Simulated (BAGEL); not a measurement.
# A workflow on CH4AlIn (SMILES [CH2]1[AlH][InH]1)

We compute the energy (HF/x2c-SVPall), then the energy (NEVPT2(2,2)/x2c-SVPall) of CH4AlIn. 

Program for the calculation: BAGEL 1.2.2.

2 further runs of the same task are left out: 2 set aside as unsound or not needed.

### 1 The molecule

The species is CH4AlIn (7 atoms), meant as a singlet with charge 0. SMILES: `[CH2]1[AlH][InH]1`. One bond was lengthened or shortened from a relaxed shape.

Bond lengths: C1–Al2 1.874 Å, Al2–In3 2.543 Å, C1–H4 1.267 Å, C1–H5 1.092 Å, Al2–H6 1.584 Å, In3–H7 1.731 Å. Angles: C1–Al2–In3 65.0°, C1–Al2–H6 138.7°, In3–Al2–H6 138.8°, Al2–C1–H4 120.2°, Al2–C1–H5 127.0°, Al2–In3–H7 161.6°, H4–C1–H5 107.9°.

### 2 A single-point energy at HF/x2c-SVPall (DKH2, density fitting with AutoAux) (run 1)

Input file input.json:

```json
{ "bagel": [

{
  "title": "molecule",
  "basis": "x2c-svpall.json",
  "df_basis": "x2c-svpall-autoaux.json",
  "angstrom": false,
  "dkh": true,
  "geometry": [
    { "atom": "C", "xyz": [ -1.07794136,  0.55062084, -1.21470084 ] },
    { "atom": "Al", "xyz": [ -0.77974257,  2.02970948,  1.98895186 ] },
    { "atom": "In", "xyz": [  2.40350108, -1.44644173,  1.05580510 ] },
    { "atom": "H", "xyz": [ -1.69489536, -1.75290995, -1.42636528 ] },
    { "atom": "H", "xyz": [ -1.55642001,  1.50096411, -2.98272860 ] },
    { "atom": "H", "xyz": [ -0.84096970,  4.75715119,  3.21935254 ] },
    { "atom": "H", "xyz": [  4.02904350, -3.83656733, -0.47468408 ] }
  ]
},
{ "title": "hf" },
{ "title": "print", "file": "orbitals.molden", "orbitals": true }

]}
```

The basis set x2c-SVPall is read from a file made from the Basis Set Exchange's data (not shown).

Started as:

```bash
$ BAGEL_NUM_THREADS=1 BAGEL input.json > input.out
```

Output:

```text
* using 1 threads per process

  ===============================================================
  ===============================================================

  *** Geometry ***

  { "atom" : "C", "xyz" : [     -1.077941,      0.550621,     -1.214701 ] },
  { "atom" : "Al", "xyz" : [     -0.779743,      2.029709,      1.988952 ] },
  { "atom" : "In", "xyz" : [      2.403501,     -1.446442,      1.055805 ] },
  { "atom" : "H", "xyz" : [     -1.694895,     -1.752910,     -1.426365 ] },
  { "atom" : "H", "xyz" : [     -1.556420,      1.500964,     -2.982729 ] },
  { "atom" : "H", "xyz" : [     -0.840970,      4.757151,      3.219353 ] },
  { "atom" : "H", "xyz" : [      4.029044,     -3.836567,     -0.474684 ] },

  Number of auxiliary basis functions:      727

  Since a DF basis is specified, we compute 2- and 3-index integrals:
    o Being stored without compression. Storage requirement is 0.045 GB

  Number of basis functions:       88
  Number of electrons      :       72

    * METHOD: MOLECULE                             0.57

  *** RHF ***

  === Nuclear Repulsion ===
   277.1702723386

      * DIIS with orbital gradients will be used.

  === RHF iteration (x2c-svpall.json) ===
      0      -6158.33846014          0.01556385           0.20
      1      -6158.42634593          0.01289743           0.19
      2      -6158.51156665          0.00138833           0.19
      3      -6158.51428009          0.00026501           0.19
      4      -6158.51443350          0.00011269           0.19
      5      -6158.51446137          0.00004610           0.20
      6      -6158.51446688          0.00001839           0.19
      7      -6158.51446796          0.00000802           0.19
      8      -6158.51446816          0.00000312           0.19
      9      -6158.51446817          0.00000112           0.19
     10      -6158.51446817          0.00000033           0.19
     11      -6158.51446817          0.00000013           0.19
     12      -6158.51446817          0.00000005           0.19
     13      -6158.51446817          0.00000001           0.19
     14      -6158.51446817          0.00000001           0.19
    * SCF iteration converged.

    * Permanent dipole moment:
           (   -0.194899,     0.033153,    -0.300562) a.u.

    * METHOD: HF                                   3.44

    * METHOD: PRINT                                0.02

  ===============================================================
```

Wall time 4.2 s (1 thread of Arm Neoverse V1, shared host); peak memory 0.2 GiB.

### 3 The energy at NEVPT2(2,2)/x2c-SVPall (DKH2, density fitting with AutoAux) (run 2)

Input file nevpt2.json:

```json
{ "bagel" : [

{
  "title" : "molecule",
  "basis" : "x2c-svpall.json",
  "df_basis" : "x2c-svpall-autoaux.json",
  "dkh" : "true",
  "geometry" : [
    { "atom" : "C", "xyz" : [    -1.07794136,     0.55062084,    -1.21470084 ] },
    { "atom" : "Al", "xyz" : [    -0.77974257,     2.02970948,     1.98895186 ] },
    { "atom" : "In", "xyz" : [     2.40350108,    -1.44644173,     1.05580510 ] },
    { "atom" : "H", "xyz" : [    -1.69489536,    -1.75290995,    -1.42636528 ] },
    { "atom" : "H", "xyz" : [    -1.55642001,     1.50096411,    -2.98272860 ] },
    { "atom" : "H", "xyz" : [    -0.84096970,     4.75715119,     3.21935254 ] },
    { "atom" : "H", "xyz" : [     4.02904350,    -3.83656733,    -0.47468408 ] }
  ]
},

{
  "title" : "hf"
},

{
  "title" : "nevpt2",
  "nstate" : 1,
  "nact" : 2,
  "nclosed" : 35,
  "active" : [30, 45],
  "maxiter" : 200,
  "natocc" : "true",
  "ncore" : 24
},

{
  "title" : "print",
  "file" : "orbitals.molden",
  "orbitals" : "true"
}

]}
```

The basis set x2c-SVPall is read from a file made from the Basis Set Exchange's data (not shown).

Started as:

```bash
$ BAGEL_NUM_THREADS=1 BAGEL nevpt2.json > nevpt2.out
```

Output:

```text
* using 1 threads per process

  ===============================================================
  ===============================================================

  *** Geometry ***

  { "atom" : "C", "xyz" : [     -1.077941,      0.550621,     -1.214701 ] },
  { "atom" : "Al", "xyz" : [     -0.779743,      2.029709,      1.988952 ] },
  { "atom" : "In", "xyz" : [      2.403501,     -1.446442,      1.055805 ] },
  { "atom" : "H", "xyz" : [     -1.694895,     -1.752910,     -1.426365 ] },
  { "atom" : "H", "xyz" : [     -1.556420,      1.500964,     -2.982729 ] },
  { "atom" : "H", "xyz" : [     -0.840970,      4.757151,      3.219353 ] },
  { "atom" : "H", "xyz" : [      4.029044,     -3.836567,     -0.474684 ] },

  Number of auxiliary basis functions:      727

  Since a DF basis is specified, we compute 2- and 3-index integrals:
    o Being stored without compression. Storage requirement is 0.045 GB

  Number of basis functions:       88
  Number of electrons      :       72

    * METHOD: MOLECULE                             0.57

  *** RHF ***

  === Nuclear Repulsion ===
   277.1702723386

      * DIIS with orbital gradients will be used.

  === RHF iteration (x2c-svpall.json) ===
      0      -6158.33846014          0.01556385           0.20
      1      -6158.42634593          0.01289743           0.18
      2      -6158.51156665          0.00138833           0.18
      3      -6158.51428009          0.00026501           0.18
      4      -6158.51443350          0.00011269           0.18
      5      -6158.51446137          0.00004610           0.19
      6      -6158.51446688          0.00001839           0.19
      7      -6158.51446796          0.00000802           0.19
      8      -6158.51446816          0.00000312           0.19
      9      -6158.51446817          0.00000112           0.19
     10      -6158.51446817          0.00000033           0.19
     11      -6158.51446817          0.00000013           0.18
     12      -6158.51446817          0.00000005           0.18
     13      -6158.51446817          0.00000001           0.18
     14      -6158.51446817          0.00000001           0.19
    * SCF iteration converged.

    * Permanent dipole moment:
           (   -0.194899,     0.033153,    -0.300562) a.u.

    * METHOD: HF                                   3.37

    * freezing 24 orbitals
  ---------------------------
      CASSCF calculation
  ---------------------------

    ==== Active orbitals : =====
         Orbital 30
         Orbital 45
    ============================

    * nstate   :      1
    * nclosed  :     35
    * nact     :      2
    * nvirt    :     51
  === CASSCF iteration (x2c-svpall.json) ===

    * Using the second-order algorithm

      0  0     -6158.51462997     3.50e-05      0.05

      1  0     -6158.51691906     3.01e-04      0.74

      2  0     -6158.52362046     4.23e-04      0.87

      3  0     -6158.53149432     8.94e-04      0.89

      4  0     -6158.53328893     1.43e-04      1.01

      5  0     -6158.53333902     2.68e-05      0.99

      6  0     -6158.53334016     5.07e-06      1.00

      7  0     -6158.53334019     1.11e-06      0.97

      8  0     -6158.53334019     2.95e-07      1.05

      9  0     -6158.53334019     8.39e-08      0.96

     10  0     -6158.53334019     2.42e-08      0.88

     11  0     -6158.53334019     7.03e-09      0.79

    * Second-order optimization converged. *

     guess   0:   closed 1.                   open ..

  === FCI iteration ===

      0  0     -6158.51409378     7.99e-02      0.00
      1  0     -6158.53333935     4.12e-04      0.00
      2  0 *   -6158.53334019     3.91e-16      0.00

     * ci vector, state   0, <S^2> = 0.0000
       2.     0.9928280660
       .2    -0.1195509573

  === DF-NEVPT2 calculation ===

    * 3-index integral transformation done
    * assembly done

      NEVPT2 correlation energy:   -0.3015851110      0.14

          (+0)     -0.2157598173
          (+0)'    -0.0445454521
          (+1)     -0.0045633748
          (+1)'    -0.0000008902
          (+2)     -0.0002982806
          (-1)     -0.0280810008
          (-1)'    -0.0000112028
          (-2)     -0.0083250924

      NEVPT2 total energy:       -6158.8349252967

    * METHOD: NEVPT2                              11.26

    * METHOD: PRINT                                0.02

  ===============================================================
```

Run time: 16 s. Hardware: 1 thread of Arm Neoverse V1, shared host; peak memory 0.21 GiB.

### 4 Summary of results

| quantity | value |
| --- | --- |
| run 1, HF/x2c-SVPall: total energy | -6158.51447 Eh |
| run 1, HF/x2c-SVPall: dipole moment | 0.91 D |
| run 1, HF/x2c-SVPall: HOMO energy | -7.43 eV |
| run 1, HF/x2c-SVPall: LUMO energy | 0.59 eV |
| run 1, HF/x2c-SVPall: HOMO–LUMO gap | 8.02 eV |
| run 2, NEVPT2(2,2)/x2c-SVPall: total energy | -6158.83493 Eh |
